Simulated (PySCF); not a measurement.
# How the numerical set-up moves the result for AsF⁺, part 2 of 3

PySCF 2.14.0; each run moves one setting of the base script, with the edits that it forces.

## 4. Minao

Edit 2 changes basis set: pcseg-1 → minao.

The input, input.py:

```python
from pyscf import gto, scf
from pyscf.geomopt.geometric_solver import optimize

mol = gto.M(
    atom='As 0 0 0; F 0 0 1.89',
    basis='minao',
    charge=1,
    spin=1,
    verbose=4,
)
mf = scf.UHF(mol)
mf.kernel()
mol_eq = optimize(mf, maxsteps=30)
print('optimised geometry (angstrom)')
print(mol_eq.tostring('raw'))
print('orbital energies (hartree):', [e[max(0, n-3):n+3].round(4) for e, n in zip(mf.mo_energy, mol.nelec)])
```

Launch:

```console
$ OMP_NUM_THREADS=1 python input.py
```

Standard output:

```text
[... 4 set-up lines left out, the same as in an earlier log ...]
[INPUT] num. electrons = 41
[... 8 set-up lines left out, the same as in an earlier log ...]
nuclear repulsion = 83.1564188588572
number of shells = 5
number of NR pGTOs = 124
number of NR cGTOs = 23
basis = minao
ecp = {}
[... 15 set-up lines left out, the same as in an earlier log ...]
number electrons alpha = 21  beta = 20
[... 1 set-up line left out, the same as in an earlier log ...]
init E= -2332.58577425598

[... the frontier-level lines of each cycle are left out ...]

cycle= 1 E= -2333.18368378561  delta_E= -0.598  |g|= 0.205  |ddm|=  1.4
cycle= 2 E= -2333.22257329154  delta_E= -0.0389  |g|= 0.179  |ddm|= 0.748
cycle= 3 E= -2333.25223805131  delta_E= -0.0297  |g|= 0.0209  |ddm|= 0.269
cycle= 4 E= -2333.25395067679  delta_E= -0.00171  |g|= 0.00955  |ddm|= 0.0948
cycle= 5 E= -2333.25433609514  delta_E= -0.000385  |g|= 0.00487  |ddm|= 0.0463
cycle= 6 E= -2333.25445786645  delta_E= -0.000122  |g|= 0.00345  |ddm|= 0.0283
cycle= 7 E= -2333.25461333075  delta_E= -0.000155  |g|= 0.00278  |ddm|= 0.0459
cycle= 8 E= -2333.25480839301  delta_E= -0.000195  |g|= 0.00135  |ddm|= 0.0921
cycle= 9 E= -2333.25483859427  delta_E= -3.02e-05  |g|= 0.000431  |ddm|= 0.0475
cycle= 10 E= -2333.25483900031  delta_E= -4.06e-07  |g|= 0.000264  |ddm|= 0.0023
cycle= 11 E= -2333.25483914461  delta_E= -1.44e-07  |g|= 0.000138  |ddm|= 0.00459
cycle= 12 E= -2333.25483922397  delta_E= -7.94e-08  |g|= 3.21e-05  |ddm|= 0.00262
cycle= 13 E= -2333.25483922878  delta_E= -4.81e-09  |g|= 1.58e-05  |ddm|= 0.000927
cycle= 14 E= -2333.25483922996  delta_E= -1.18e-09  |g|= 8.97e-06  |ddm|= 0.000496
cycle= 15 E= -2333.25483923044  delta_E= -4.74e-10  |g|= 1.09e-06  |ddm|= 0.000189
Extra cycle  E= -2333.25483923044  delta_E= -3.18e-12  |g|= 6.28e-07  |ddm|= 2.88e-06
converged SCF energy = -2333.25483923044  <S^2> = 0.79216797  2S+1 = 2.0417326
Create scanner for <class 'pyscf.grad.uhf.Gradients'>
Create scanner for <class 'pyscf.scf.uhf.UHF'>
input.py

Current date and time:

#|     Arguments passed to driver run_optimizer():      |#
logIni                    <dir>
maxiter                   30
----------------------------------------------------------
Custom engine selected.
Bonds will be generated from interatomic distances less than 1.20 times sum of covalent radii
6 internal coordinates being used (instead of 6 Cartesians)
Internal coordinate system (atoms numbered from 1):
Distance 1-2
Translation-X 1-2
Translation-Y 1-2
Translation-Z 1-2
Rotation-A 1-2
Rotation-B 1-2
Rotation-C 1-2
> ===== Optimization Info: ====
> Job type: Energy minimization
> Maximum number of optimization cycles: 30
> Initial / maximum trust radius (Angstrom): 0.100 / 0.300
> Convergence Criteria:
> Will converge when all 5 criteria are reached:
>  |Delta-E| < 1.00e-06
>  RMS-Grad  < 3.00e-04
>  Max-Grad  < 4.50e-04
>  RMS-Disp  < 1.20e-03
>  Max-Disp  < 1.80e-03
> === End Optimization Info ===

Geometry optimization cycle 1
Cartesian coordinates (Angstrom)
 Atom        New coordinates             dX        dY        dZ
  As   0.000000   0.000000   0.000000    0.000000  0.000000  0.000000
   F   0.000000   0.000000   1.890000    0.000000  0.000000  0.000000

WARN: Mole.unit (angstrom) is changed to Bohr

New geometry
   1 As     0.000000000000   0.000000000000   0.000000000000 AA    0.000000000000   0.000000000000   0.000000000000 Bohr
   2 F      0.000000000000   0.000000000000   1.890000000000 AA    0.000000000000   0.000000000000   3.571582375428 Bohr

******** <class 'pyscf.scf.hf.UHF_Scanner'> ********
method = UHF_Scanner
initial guess = minao
damping factor = 0
level_shift factor = 0
DIIS = <class 'pyscf.scf.diis.CDIIS'>
diis_start_cycle = 1
diis_space = 8
diis_damp = 0
SCF conv_tol = 1e-09
SCF conv_tol_grad = None
SCF max_cycles = 50
direct_scf = True
direct_scf_tol = 1e-13
number electrons alpha = 21  beta = 20
Set gradient conv threshold to 3.16228e-05
init E= -2333.25483923044
cycle= 1 E= -2333.25483923044  delta_E= -1.82e-12  |g|= 4.12e-07  |ddm|= 1.59e-06
Extra cycle  E= -2333.25483923044  delta_E= 1.36e-12  |g|= 3.54e-07  |ddm|= 1.12e-06
converged SCF energy = -2333.25483923044  <S^2> = 0.7921673  2S+1 = 2.0417319

******** <class 'pyscf.grad.rhf.Gradients_Scanner'> for <class 'pyscf.scf.hf.UHF_Scanner'> ********
unit = Eh/Bohr
--------------- UHF_Scanner gradients ---------------
         x                y                z
0 As     0.0000000000    -0.0000000000    -0.0365485865
1 F    -0.0000000000     0.0000000000     0.0365485865
----------------------------------------------
cycle 1: E = -2333.25483923  dE = -2333.25  norm(grad) = 0.0516875
Step    0 : Gradient = 3.655e-02/3.655e-02 (rms/max) Energy = -2333.2548392304
Hessian Eigenvalues: 5.00000e-02 5.00000e-02 5.00000e-02 ... 5.00000e-02 5.00000e-02 2.01397e-01

Geometry optimization cycle 2
Cartesian coordinates (Angstrom)
 Atom        New coordinates             dX        dY        dZ
  As  -0.000000   0.000000   0.048016   -0.000000  0.000000  0.048016
   F   0.000000  -0.000000   1.841984    0.000000 -0.000000 -0.048016
New geometry
   1 As    -0.000000000000   0.000000000000   0.048016307978 AA   -0.000000000000   0.000000000000   0.090737671591 Bohr
   2 F      0.000000000000  -0.000000000000   1.841983692022 AA    0.000000000000  -0.000000000000   3.480844703837 Bohr

******** <class 'pyscf.scf.hf.UHF_Scanner'> ********
method = UHF_Scanner
initial guess = minao
damping factor = 0
level_shift factor = 0
DIIS = <class 'pyscf.scf.diis.CDIIS'>
diis_start_cycle = 1
diis_space = 8
diis_damp = 0
SCF conv_tol = 1e-09
SCF conv_tol_grad = None
SCF max_cycles = 50
direct_scf = True
direct_scf_tol = 1e-13
number electrons alpha = 21  beta = 20
Set gradient conv threshold to 3.16228e-05
init E= -2333.28230500554
cycle= 1 E= -2333.25812878991  delta_E= 0.0242  |g|= 0.0123  |ddm|= 0.0739
cycle= 2 E= -2333.25852540877  delta_E= -0.000397  |g|= 0.00933  |ddm|= 0.0317
cycle= 3 E= -2333.25900646606  delta_E= -0.000481  |g|= 0.00567  |ddm|= 0.0592
cycle= 4 E= -2333.25919031746  delta_E= -0.000184  |g|= 0.00381  |ddm|= 0.0396
cycle= 5 E= -2333.25929048878  delta_E= -0.0001  |g|= 0.00184  |ddm|= 0.0362
cycle= 6 E= -2333.25931843344  delta_E= -2.79e-05  |g|= 0.00044  |ddm|= 0.0255
cycle= 7 E= -2333.25931964711  delta_E= -1.21e-06  |g|= 0.000201  |ddm|= 0.00459
cycle= 8 E= -2333.2593198868  delta_E= -2.4e-07  |g|= 4.85e-05  |ddm|= 0.00154
cycle= 9 E= -2333.25931989763  delta_E= -1.08e-08  |g|= 1.2e-05  |ddm|= 0.000353
cycle= 10 E= -2333.25931989822  delta_E= -5.88e-10  |g|= 4.25e-06  |ddm|= 0.0001
Extra cycle  E= -2333.25931989826  delta_E= -4.23e-11  |g|= 2.4e-06  |ddm|= 1.07e-05
converged SCF energy = -2333.25931989826  <S^2> = 0.75420284  2S+1 = 2.0041984

******** <class 'pyscf.grad.rhf.Gradients_Scanner'> for <class 'pyscf.scf.hf.UHF_Scanner'> ********
unit = Eh/Bohr
--------------- UHF_Scanner gradients ---------------
         x                y                z
0 As    -0.0000000000     0.0000000000    -0.0059059158
1 F     0.0000000000    -0.0000000000     0.0059059158
----------------------------------------------
cycle 2: E = -2333.2593199  dE = -0.00448067  norm(grad) = 0.00835223
Step    1 : Displace = 4.802e-02/4.802e-02 (rms/max) Trust = 1.000e-01 (=) Grad = 5.906e-03/5.906e-03 (rms/max) E (change) = -2333.2593198983 (-4.481e-03) Quality = 1.351
Hessian Eigenvalues: 5.00000e-02 5.00000e-02 5.00000e-02 ... 5.00000e-02 5.00000e-02 1.68853e-01

Geometry optimization cycle 3
Cartesian coordinates (Angstrom)
 Atom        New coordinates             dX        dY        dZ
  As  -0.000000   0.000000   0.057271    0.000000 -0.000000  0.009254
   F   0.000000  -0.000000   1.832729   -0.000000  0.000000 -0.009254
New geometry
   1 As    -0.000000000000   0.000000000000   0.057270732097 AA   -0.000000000000   0.000000000000   0.108225998616 Bohr
   2 F      0.000000000000  -0.000000000000   1.832729267903 AA    0.000000000000  -0.000000000000   3.463356376811 Bohr

******** <class 'pyscf.scf.hf.UHF_Scanner'> ********
method = UHF_Scanner
initial guess = minao
damping factor = 0
level_shift factor = 0
DIIS = <class 'pyscf.scf.diis.CDIIS'>
diis_start_cycle = 1
diis_space = 8
diis_damp = 0
SCF conv_tol = 1e-09
SCF conv_tol_grad = None
SCF max_cycles = 50
direct_scf = True
direct_scf_tol = 1e-13
number electrons alpha = 21  beta = 20
Set gradient conv threshold to 3.16228e-05
init E= -2333.26336222127
cycle= 1 E= -2333.25934689887  delta_E= 0.00402  |g|= 0.00181  |ddm|= 0.0145
cycle= 2 E= -2333.259354575  delta_E= -7.68e-06  |g|= 0.00112  |ddm|= 0.00438
cycle= 3 E= -2333.25935986544  delta_E= -5.29e-06  |g|= 0.000435  |ddm|= 0.00608
cycle= 4 E= -2333.25936063111  delta_E= -7.66e-07  |g|= 0.000283  |ddm|= 0.00229
cycle= 5 E= -2333.25936094735  delta_E= -3.16e-07  |g|= 0.000199  |ddm|= 0.00128
cycle= 6 E= -2333.25936125892  delta_E= -3.12e-07  |g|= 5.75e-05  |ddm|= 0.00242
cycle= 7 E= -2333.25936128188  delta_E= -2.3e-08  |g|= 2.19e-05  |ddm|= 0.000684
cycle= 8 E= -2333.25936128469  delta_E= -2.81e-09  |g|= 5.61e-06  |ddm|= 0.000187
cycle= 9 E= -2333.25936128485  delta_E= -1.57e-10  |g|= 1.69e-06  |ddm|= 3.51e-05
Extra cycle  E= -2333.25936128486  delta_E= -6.37e-12  |g|= 1.05e-06  |ddm|= 4.31e-06
converged SCF energy = -2333.25936128486  <S^2> = 0.7533946  2S+1 = 2.0033917

******** <class 'pyscf.grad.rhf.Gradients_Scanner'> for <class 'pyscf.scf.hf.UHF_Scanner'> ********
unit = Eh/Bohr
--------------- UHF_Scanner gradients ---------------
         x                y                z
0 As    -0.0000000000     0.0000000000     0.0037008843
1 F     0.0000000000    -0.0000000000    -0.0037008843
----------------------------------------------
cycle 3: E = -2333.25936128  dE = -4.13866e-05  norm(grad) = 0.00523384
Step    2 : Displace = 9.254e-03/9.254e-03 (rms/max) Trust = 1.414e-01 (+) Grad = 3.701e-03/3.701e-03 (rms/max) E (change) = -2333.2593612849 (-4.139e-05) Quality = 0.401
Hessian Eigenvalues: 5.00000e-02 5.00000e-02 5.00000e-02 ... 5.00000e-02 5.00000e-02 2.74663e-01

Geometry optimization cycle 4
Cartesian coordinates (Angstrom)
 Atom        New coordinates             dX        dY        dZ
  As   0.000000  -0.000000   0.053706    0.000000 -0.000000 -0.003565
   F  -0.000000   0.000000   1.836294   -0.000000  0.000000  0.003565
New geometry
   1 As     0.000000000000  -0.000000000000   0.053705595679 AA    0.000000000000  -0.000000000000   0.101488867191 Bohr
   2 F     -0.000000000000   0.000000000000   1.836294404320 AA   -0.000000000000   0.000000000000   3.470093508236 Bohr

******** <class 'pyscf.scf.hf.UHF_Scanner'> ********
method = UHF_Scanner
initial guess = minao
damping factor = 0
level_shift factor = 0
DIIS = <class 'pyscf.scf.diis.CDIIS'>
diis_start_cycle = 1
diis_space = 8
diis_damp = 0
SCF conv_tol = 1e-09
SCF conv_tol_grad = None
SCF max_cycles = 50
direct_scf = True
direct_scf_tol = 1e-13
number electrons alpha = 21  beta = 20
Set gradient conv threshold to 3.16228e-05
init E= -2333.25796310014
cycle= 1 E= -2333.25938324213  delta_E= -0.00142  |g|= 0.000685  |ddm|= 0.00559
cycle= 2 E= -2333.25938434585  delta_E= -1.1e-06  |g|= 0.00042  |ddm|= 0.00166
cycle= 3 E= -2333.25938509602  delta_E= -7.5e-07  |g|= 0.000155  |ddm|= 0.00231
cycle= 4 E= -2333.25938519614  delta_E= -1e-07  |g|= 0.0001  |ddm|= 0.00084
cycle= 5 E= -2333.25938523487  delta_E= -3.87e-08  |g|= 7.28e-05  |ddm|= 0.000433
cycle= 6 E= -2333.25938527763  delta_E= -4.28e-08  |g|= 2.39e-05  |ddm|= 0.000876
cycle= 7 E= -2333.25938528185  delta_E= -4.22e-09  |g|= 8.99e-06  |ddm|= 0.000301
cycle= 8 E= -2333.25938528234  delta_E= -4.84e-10  |g|= 2.33e-06  |ddm|= 8.06e-05
Extra cycle  E= -2333.25938528235  delta_E= -1.68e-11  |g|= 1.54e-06  |ddm|= 5.98e-06
converged SCF energy = -2333.25938528235  <S^2> = 0.75366218  2S+1 = 2.0036588

******** <class 'pyscf.grad.rhf.Gradients_Scanner'> for <class 'pyscf.scf.hf.UHF_Scanner'> ********
unit = Eh/Bohr
--------------- UHF_Scanner gradients ---------------
         x                y                z
0 As     0.0000000000    -0.0000000000    -0.0001147431
1 F    -0.0000000000     0.0000000000     0.0001147431
----------------------------------------------
cycle 4: E = -2333.25938528  dE = -2.39975e-05  norm(grad) = 0.000162271
Step    3 : Displace = 3.565e-03/3.565e-03 (rms/max) Trust = 1.414e-01 (=) Grad = 1.147e-04/1.147e-04 (rms/max) E (change) = -2333.2593852824 (-2.400e-05) Quality = 0.962
Hessian Eigenvalues: 5.00000e-02 5.00000e-02 5.00000e-02 ... 5.00000e-02 5.00000e-02 2.83179e-01

Geometry optimization cycle 5
Cartesian coordinates (Angstrom)
 Atom        New coordinates             dX        dY        dZ
  As   0.000000  -0.000000   0.053813   -0.000000  0.000000  0.000107
   F  -0.000000   0.000000   1.836187    0.000000 -0.000000 -0.000107
New geometry
   1 As     0.000000000000  -0.000000000000   0.053812806040 AA    0.000000000000  -0.000000000000   0.101691465409 Bohr
   2 F     -0.000000000000   0.000000000000   1.836187193960 AA   -0.000000000000   0.000000000000   3.469890910018 Bohr

******** <class 'pyscf.scf.hf.UHF_Scanner'> ********
method = UHF_Scanner
initial guess = minao
damping factor = 0
level_shift factor = 0
DIIS = <class 'pyscf.scf.diis.CDIIS'>
diis_start_cycle = 1
diis_space = 8
diis_damp = 0
SCF conv_tol = 1e-09
SCF conv_tol_grad = None
SCF max_cycles = 50
direct_scf = True
direct_scf_tol = 1e-13
number electrons alpha = 21  beta = 20
Set gradient conv threshold to 3.16228e-05
init E= -2333.25942924981
cycle= 1 E= -2333.25938530416  delta_E= 4.39e-05  |g|= 2.08e-05  |ddm|= 0.000168
cycle= 2 E= -2333.25938530517  delta_E= -1.01e-09  |g|= 1.28e-05  |ddm|= 5.05e-05
cycle= 3 E= -2333.25938530587  delta_E= -6.99e-10  |g|= 4.78e-06  |ddm|= 7.03e-05
Extra cycle  E= -2333.25938530593  delta_E= -5.82e-11  |g|= 3.71e-06  |ddm|= 1.26e-05
converged SCF energy = -2333.25938530593  <S^2> = 0.75365819  2S+1 = 2.0036549

******** <class 'pyscf.grad.rhf.Gradients_Scanner'> for <class 'pyscf.scf.hf.UHF_Scanner'> ********
unit = Eh/Bohr
--------------- UHF_Scanner gradients ---------------
         x                y                z
0 As    -0.0000000000    -0.0000000000     0.0000000059
1 F     0.0000000000     0.0000000000    -0.0000000059
----------------------------------------------
cycle 5: E = -2333.25938531  dE = -2.35796e-08  norm(grad) = 8.36976e-09
Step    4 : Displace = 1.072e-04/1.072e-04 (rms/max) Trust = 2.000e-01 (+) Grad = 5.918e-09/5.918e-09 (rms/max) E (change) = -2333.2593853059 (-2.358e-08) Quality = 1.014
Hessian Eigenvalues: 5.00000e-02 5.00000e-02 5.00000e-02 ... 5.00000e-02 5.00000e-02 2.83179e-01
Converged! =D

    #| If this code has benefited your research, please support us by citing: |#
    #| Wang, L.-P.; Song, C.C. (2016) "Geometry optimization made simple with |#
    #| translation and rotation coordinates", J. Chem, Phys. 144, 214108.     |#
    #|                                     |#
optimised geometry (angstrom)
As          0.00000000       -0.00000000        0.05381281
F          -0.00000000        0.00000000        1.83618719
orbital energies (hartree): [array([-0.8638, -0.7926, -0.6945, -0.3767, -0.1885]), array([-0.8795, -0.8743, -0.8371, -0.3507, -0.308 , -0.1954])]
```

Wall time 20 s (1 thread of Intel Xeon Platinum 8375C at 2.90GHz, shared host).

This run: at the starting geometry E(SCF) = -2333.254839 Eh (-8.4524 eV from the base), 15 cycles, ⟨S²⟩ = 0.792, optimised bond 1.782 Å in 5 steps; the optimisation lowers the energy by 0.124 eV.

Along the way:

```
step  energy from step 1 (hartree)
   1                      0.000000
   2                     -0.004481
   3                     -0.004522
   4                     -0.004546
   5                     -0.004546
```

The bond:

```
  bond  before (Å)  after (Å)  change (Å)
As1–F2       1.890      1.782      -0.108
```

(Continued in part 3 of 3.)
